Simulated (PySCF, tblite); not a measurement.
# C₄H₈F₂GeO: geometry, infrared bands and NMR shifts

Wanted: the infrared bands and NMR shifts of C₄H₈F₂GeO (`FCO[C@@H]1[GeH2][CH2][C@@H]1F`), by calculation.

Programs: tblite 0.8.0 and PySCF 2.14.0, with density-fitted response routines of our own. Each step states its level of theory. These are calculated values for one molecule in the gas phase, unless marked as measured. Atoms are numbered from 0 throughout.

### Step 1. Starting geometry

16 atoms, charge 0, multiplicity 1; geometry from: force field or distance geometry start.

Bonds of the start (Å): F0–C1 1.41, C1–O2 1.40, O2–C3 1.37, C3–Ge4 1.94, Ge4–C5 1.92, C5–C6 1.52, C6–F7 1.37, C6–C3 1.49, C1–H8 1.10, C1–H9 1.12, C3–H10 1.10, Ge4–H11 1.53, Ge4–H12 1.54, C5–H13 1.09, C5–H14 1.11, C6–H15 1.14.

### Step 2. Geometry optimisation with GFN2-xTB

The job: settings as JSON, then the geometry in Å.

```
{"job": {"kind": "relax", "xc": "GFN2-xTB", "basis": "xTB"}, "charge": 0, "multiplicity": 1}
F      2.662400    -0.634600    -0.343900
C      2.215000     0.699800    -0.304000
O      0.860600     0.756100    -0.644700
C      0.223200    -0.021700     0.292900
Ge    -0.814800    -1.419300    -0.562400
C     -1.804100     0.216700    -0.385200
C     -1.042300     0.450200     0.910200
F     -1.071100     1.733400     1.386900
H      2.864900     1.298600    -0.953300
H      2.277700     0.992600     0.777900
H      0.941000    -0.452800     1.012800
H     -1.122000    -2.559400     0.413900
H     -0.327300    -1.802200    -1.966900
H     -1.579400     0.975400    -1.140600
H     -2.888300     0.099000    -0.171200
H     -1.403200    -0.323000     1.666200
```

The run is started by

```console
$ OMP_NUM_THREADS=1 python probes_run.py task.json out
```

This one command runs all jobs of the session in turn.

The log of the run:

```text
step      E/eV     max force
  0    -762.45872    3.931
  1    -762.84400    1.558
  2    -763.00258    1.235
  3    -763.16850    0.861
  4    -763.24295    0.642
  5    -763.30656    0.524
  6    -763.34810    0.452
  7    -763.40206    0.526
  8    -763.44056    0.455
  9    -763.46531    0.333
 10    -763.48038    0.359
 11    -763.49649    0.354
 12    -763.51726    0.461
 13    -763.53489    0.344
 14    -763.54367    0.218
 15    -763.54871    0.168
 16    -763.55339    0.189
 17    -763.55806    0.220
 18    -763.56206    0.161
 19    -763.56495    0.124
 20    -763.56742    0.116
 21    -763.57014    0.126
 22    -763.57303    0.127
 23    -763.57582    0.122
 24    -763.57855    0.129
 25    -763.58140    0.134
 26    -763.58423    0.136
 27    -763.58648    0.104
 28    -763.58791    0.081
 29    -763.58894    0.083
 30    -763.59006    0.096
 31    -763.59144    0.127
 32    -763.59305    0.124
 33    -763.59456    0.087
 34    -763.59571    0.073
 35    -763.59656    0.071
 36    -763.59732    0.062
 37    -763.59806    0.066
 38    -763.59869    0.057
 39    -763.59917    0.049
 40    -763.59962    0.059
 41    -763.60018    0.070
 42    -763.60092    0.085
 43    -763.60181    0.083
 44    -763.60288    0.093
 45    -763.60440    0.125
 46    -763.60709    0.166
 47    -763.61213    0.261
 48    -763.61876    0.334
 49    -763.62928    0.317
 50    -763.64233    0.344
 51    -763.64382    0.494
 52    -763.65935    0.232
 53    -763.66570    0.247
 54    -763.67387    0.254
 55    -763.67821    0.165
 56    -763.68109    0.105
 57    -763.68231    0.108
 58    -763.68300    0.075
 59    -763.68395    0.070
 60    -763.68487    0.079
 61    -763.68577    0.058
 62    -763.68659    0.059
 63    -763.68728    0.058
 64    -763.68780    0.048
 65    -763.68832    0.046
 66    -763.68880    0.049
 67    -763.68920    0.053
 68    -763.68952    0.043
 69    -763.68983    0.050
 70    -763.69017    0.060
 71    -763.69053    0.054
 72    -763.69089    0.042
 73    -763.69123    0.040
 74    -763.69156    0.039
 75    -763.69191    0.043
 76    -763.69230    0.051
 77    -763.69276    0.066
 78    -763.69333    0.070
 79    -763.69390    0.059
 80    -763.69433    0.047
 81    -763.69457    0.032
 82    -763.69474    0.035
 83    -763.69497    0.037
 84    -763.69527    0.045
 85    -763.69565    0.052
 86    -763.69603    0.050
 87    -763.69639    0.054
 88    -763.69675    0.051
 89    -763.69713    0.046
 90    -763.69744    0.041
 91    -763.69761    0.029
 92    -763.69769    0.018
 93    -763.69774    0.019
 94    -763.69780    0.019
 95    -763.69785    0.017
 96    -763.69788    0.014
 97    -763.69790    0.013
 98    -763.69794    0.017
 99    -763.69799    0.015
100    -763.69804    0.014
101    -763.69808    0.012
102    -763.69810    0.010
103    -763.69811    0.009
```

Along the way: (not every step is listed)

| step | energy from step 0 (eV) | largest force (eV/Å) |
| --- | --- | --- |
| 0 | 0.0000 | 3.9312 |
| 1 | -0.3853 | 1.5579 |
| 2 | -0.5439 | 1.2350 |
| 3 | -0.7098 | 0.8607 |
| 4 | -0.7842 | 0.6419 |
| 5 | -0.8478 | 0.5235 |
| 6 | -0.8894 | 0.4518 |
| 7 | -0.9433 | 0.5256 |
| 8 | -0.9818 | 0.4552 |
| 17 | -1.0993 | 0.2195 |
| 26 | -1.1255 | 0.1365 |
| 35 | -1.1378 | 0.0706 |
| 44 | -1.1442 | 0.0931 |
| 53 | -1.2070 | 0.2473 |
| 62 | -1.2279 | 0.0588 |
| 71 | -1.2318 | 0.0537 |
| 80 | -1.2356 | 0.0469 |
| 89 | -1.2384 | 0.0456 |
| 98 | -1.2392 | 0.0166 |
| 99 | -1.2393 | 0.0152 |
| 100 | -1.2393 | 0.0136 |
| 101 | -1.2394 | 0.0116 |
| 102 | -1.2394 | 0.0100 |
| 103 | -1.2394 | 0.0091 |

Close pairs (by a distance rule), those that changed most:

| bond | before (Å) | after (Å) | change (Å) |
| --- | --- | --- | --- |
| Ge4–C6 | 2.391 | 2.486 | +0.096 |
| C3–Ge4 | 1.940 | 2.017 | +0.077 |
| Ge4–C5 | 1.920 | 1.991 | +0.071 |
| O2–C3 | 1.375 | 1.424 | +0.049 |
| C3–C6 | 1.485 | 1.533 | +0.048 |
| C1–O2 | 1.398 | 1.351 | -0.046 |
| C6–H15 | 1.140 | 1.097 | -0.043 |
| Ge4–H12 | 1.535 | 1.498 | -0.037 |

The final coordinates are the input of the step that follows.

### Step 3. Vibrational analysis with GFN2-xTB

The job: settings as JSON, then the geometry in Å.

```
{"job": {"kind": "ir", "xc": "GFN2-xTB", "basis": "xTB"}, "charge": 0, "multiplicity": 1}
F      2.289322    -0.638045    -1.055553
C      2.254043     0.557122    -0.340636
O      0.976323     0.945715    -0.134340
C      0.243067     0.013377     0.653545
Ge    -0.564692    -1.370746    -0.570785
C     -1.910340     0.081977    -0.366808
C     -1.175185     0.545859     0.890624
F     -1.231304     1.900636     1.103616
H      2.756616     1.310677    -0.954184
H      2.808476     0.348358     0.590599
H      0.797474    -0.199947     1.574747
H     -0.935578    -2.677121     0.091232
H      0.032565    -1.613319    -1.923040
H     -1.792521     0.833542    -1.145875
H     -2.969497    -0.108373    -0.218449
H     -1.586367     0.079232     1.793895
```

The log of the run:

```text
mode    cm-1     km/mol
  1      64.5      2.77
  2      87.4      3.98
  3     114.0      8.72
  4     165.7      1.91
  5     219.2      6.89
  6     296.1      3.72
  7     337.6     15.60
  8     388.8      9.89
  9     412.4     29.13
 10     487.5     24.94
 11     552.5      6.61
 12     579.5    169.03
 13     599.4     53.37
 14     632.5      6.28
 15     670.4      1.61
 16     785.5    179.55
 17     795.3     73.03
 18     876.5     29.41
 19     899.7    162.26
 20     967.5      1.40
 21    1033.0     62.66
 22    1069.3     40.53
 23    1093.2     36.48
 24    1103.6     17.21
 25    1138.3     35.40
 26    1155.0    107.61
 27    1164.5     53.93
 28    1226.1      9.30
 29    1267.7      6.14
 30    1292.9     11.77
 31    1313.0     19.70
 32    1320.3     12.98
 33    1425.8      1.53
 34    1432.5      5.88
 35    1907.3    283.80
 36    2025.5    406.57
 37    2846.4     57.72
 38    2875.2     55.18
 39    2908.0     61.51
 40    2970.0     17.62
 41    2998.8     15.47
 42    3014.5     25.24
```

The strongest bands and the atoms that carry them (share of the mass-weighted mode):

| cm⁻¹ | km/mol | atoms |
| --- | --- | --- |
| 580 | 169.0 | H12 72 %, H11 14 % |
| 786 | 179.6 | H12 46 %, H11 46 % |
| 795 | 73.0 | H14 29 %, H13 18 %, C5 17 %, C6 13 % |
| 900 | 162.3 | C1 37 %, F0 20 %, C3 13 % |
| 1033 | 62.7 | H10 26 %, C6 22 %, H13 16 %, C3 11 % |
| 1155 | 107.6 | O2 31 %, C1 23 %, H10 12 % |
| 1907 | 283.8 | H11 83 %, H12 16 % |
| 2026 | 406.6 | H12 83 %, H11 16 % |

### Step 4. NMR shieldings: PBE0/pcSseg-1

Settings changed since step 3:

```diff
@@ -1,2 +1,2 @@
-{"job": {"kind": "ir", "xc": "GFN2-xTB", "basis": "xTB"}, "charge": 0, "multiplicity": 1}
+{"job": {"kind": "nmr", "xc": "PBE0", "basis": "pcSseg-1"}, "charge": 0, "multiplicity": 1}
 F      2.289322    -0.638045    -1.055553
```

Level: GIAO PBE0/pcSseg-1 NMR shielding, non-relativistic, gas phase.

The log of the run:

```text
coarse grid: 63696 points
cycle   1  E = -2507.9729797968  dE =  4.275e-01  |g| = 1.159e+00  |ddm| = 3.642e+00
cycle   2  E = -2507.8380301974  dE =  1.349e-01  |g| = 1.445e+00  |ddm| = 1.527e+00
cycle   3  E = -2508.1188461841  dE = -2.808e-01  |g| = 1.580e-01  |ddm| = 1.031e+00
cycle   4  E = -2508.1223521271  dE = -3.506e-03  |g| = 6.772e-02  |ddm| = 1.343e-01
cycle   5  E = -2508.1229462460  dE = -5.941e-04  |g| = 1.382e-02  |ddm| = 4.693e-02
cycle   6  E = -2508.1229756775  dE = -2.943e-05  |g| = 4.186e-03  |ddm| = 1.010e-02
cycle   7  E = -2508.1229777342  dE = -2.057e-06  |g| = 7.840e-04  |ddm| = 2.703e-03
final grid: 135264 points
cycle   8  E = -2508.1230668567  dE =  3.268e-08  |g| = 1.099e-03  |ddm| = 2.186e-03
cycle   9  E = -2508.1230665986  dE =  2.581e-07  |g| = 1.673e-03  |ddm| = 2.045e-03
cycle  10  E = -2508.1230670788  dE = -4.801e-07  |g| = 1.128e-04  |ddm| = 1.163e-03
cycle  11  E = -2508.1230670813  dE = -2.524e-09  |g| = 2.920e-05  |ddm| = 1.122e-04
cycle  12  E = -2508.1230670814  dE = -1.100e-10  |g| = 2.824e-06  |ddm| = 1.860e-05
converged SCF energy = -2508.1230670814

GIAO shielding tensors (ppm)
atom      isotropic    diamagn.    paramagn.     s11        s22        s33       span
  0 F      341.792     476.969    -135.177    246.195    356.465    422.717    176.521
  1 C       76.779     237.493    -160.713     47.451     79.594    103.293     55.841
  2 O      244.639     397.395    -152.755    171.626    259.882    302.410    130.785
  3 C       98.243     249.797    -151.554     86.432     91.516    116.779     30.347
  4 Ge    1528.407    2755.951   -1227.544   1405.960   1521.844   1657.416    251.456
  5 C      161.113     252.080     -90.967    129.534    160.358    193.449     63.916
  6 C       97.105     242.262    -145.157     63.278     82.328    145.708     82.430
  7 F      354.846     471.555    -116.709    283.330    356.341    424.867    141.537
  8 H       25.728      26.994      -1.266     21.069     25.236     30.880      9.812
  9 H       26.101      27.908      -1.806     21.314     25.897     31.093      9.778
 10 H       27.335      32.303      -4.968     24.286     26.970     30.750      6.464
 11 H       27.356      29.297      -1.941     21.159     22.060     38.849     17.690
 12 H       27.197      29.004      -1.807     20.289     23.222     38.079     17.791
 13 H       28.987      30.075      -1.087     26.438     26.731     33.792      7.353
 14 H       29.495      29.331       0.164     25.089     26.526     36.869     11.780
 15 H       26.524      30.136      -3.611     22.819     27.433     29.322      6.503
```

It took 66 s on 1 thread of Arm Neoverse N1, shared host; peak memory 1 GiB.

The references, computed at this level on geometries of the same kind, shield at (ppm): 1H TMS 31.72, 13C TMS 186.9, 19F CFCl3 170.9, 17O H2O 336.1, 73Ge GeMe4 1331. Their shielding less the atom's gives the shift. The references are single molecules in the gas phase, so shifts against H2O, NH3, PH3, H3PO4 or CFCl3 are not on the usual liquid scales and can be off by tens of ppm.

| atoms | environment | σ (ppm) | δ (ppm) |
| --- | --- | --- | --- |
| C1 | sp3 CH2 bonded to F and O | 76.8 | 110.1 |
| C6 | sp3 CH bonded to F | 97.1 | 89.8 |
| C3 | sp3 CH bonded to Ge and O | 98.2 | 88.7 |
| C5 | sp3 CH2 bonded to Ge | 161.1 | 25.8 |
| H8 | hydrogen on an sp3 CH2 bonded to F and O | 25.73 | 5.99 |
| H9 | hydrogen on an sp3 CH2 bonded to F and O | 26.10 | 5.62 |
| H15 | hydrogen on an sp3 CH bonded to F | 26.52 | 5.19 |
| H12 | hydrogen on a germanium bonded to 2 C, in a 4-membered ring | 27.20 | 4.52 |
| H10 | hydrogen on an sp3 CH bonded to Ge and O | 27.34 | 4.38 |
| H11 | hydrogen on a germanium bonded to 2 C, in a 4-membered ring | 27.36 | 4.36 |
| H13 | hydrogen on an sp3 CH2 bonded to Ge | 28.99 | 2.73 |
| H14 | hydrogen on an sp3 CH2 bonded to Ge | 29.49 | 2.22 |
| F0 | fluorine on an sp3 carbon | 341.8 | -170.8 |
| F7 | fluorine on an sp3 carbon | 354.8 | -183.9 |
| O2 | ether oxygen | 244.6 | 91.4 |
| Ge4 | germanium bonded to 2 C, 2 H, in a 4-membered ring | 1528 | -197 |

The run also stored atomic charges by several schemes (e):

| atoms | Mulliken | IAO | Hirshfeld | ESP fit |
| --- | --- | --- | --- | --- |
| F0 | -0.35 | -0.35 | -0.12 | -0.23 |
| C1 | 0.38 | 0.22 | 0.09 | 0.14 |
| O2 | -0.46 | -0.36 | -0.13 | -0.22 |
| C3 | -0.22 | -0.16 | -0.05 | -0.21 |
| Ge4 | 0.39 | 0.59 | 0.32 | 0.31 |
| C5 | -0.41 | -0.53 | -0.17 | -0.50 |
| C6 | 0.26 | 0.18 | 0.05 | 0.37 |
| F7 | -0.32 | -0.32 | -0.12 | -0.27 |

Mayer bond orders: F0–C1 0.86, C1–O2 1.05, O2–C3 0.82, C3–Ge4 0.86, Ge4–C5 0.94, C5–C6 0.98, C6–F7 0.90, C6–C3 0.95.

Ring of atoms C3, Ge4, C5, C6: NICS(0) -2.5, NICS(1) -2.2, NICS(1)zz 3.0 ppm (means of both faces; NICS(1) differs between them: -3.9 and -0.5).

The two faces differ (NICS(1)zz -0.1 and 6.0 ppm).

### Step 5. Summary of results

| quantity | value |
| --- | --- |
| strongest single infrared mode (GFN2-xTB) | 2026 cm⁻¹, 407 km/mol |
| zero-point energy (GFN2-xTB) | 69.4 kcal/mol |
| 13C shifts against TMS (PBE0/pcSseg-1) | 110.1, 89.8, 88.7, 25.8 ppm |
| 1H shifts against TMS (PBE0/pcSseg-1) | 5.99, 5.62, 5.19, 4.52, 4.38, 4.36, 2.73, 2.22 ppm |
| 19F shifts against CFCl3 (PBE0/pcSseg-1) | -170.8, -183.9 ppm |
| 17O shifts against H2O (PBE0/pcSseg-1) | 91.4 ppm |
| 73Ge shifts against GeMe4 (PBE0/pcSseg-1) | -197 ppm |

In words: Relaxing lowered the energy by 1.239 eV in 103 steps; the close pair that moved most is Ge4–C6, from 2.391 to 2.486 Å. No mode is imaginary among the 42: a minimum at this level. The strongest single mode, at 2026 cm⁻¹, moves mainly H12. GFN2-xTB is a fitted tight-binding method: band positions and strengths are rough. Its intensities can rank the bands wrongly. At PBE0/pcSseg-1: The largest span, 251 ppm, is at Ge4, where the paramagnetic term is -1228 ppm. Spin-orbit coupling is left out, which matters for shieldings and couplings at and beside the heavy atoms.
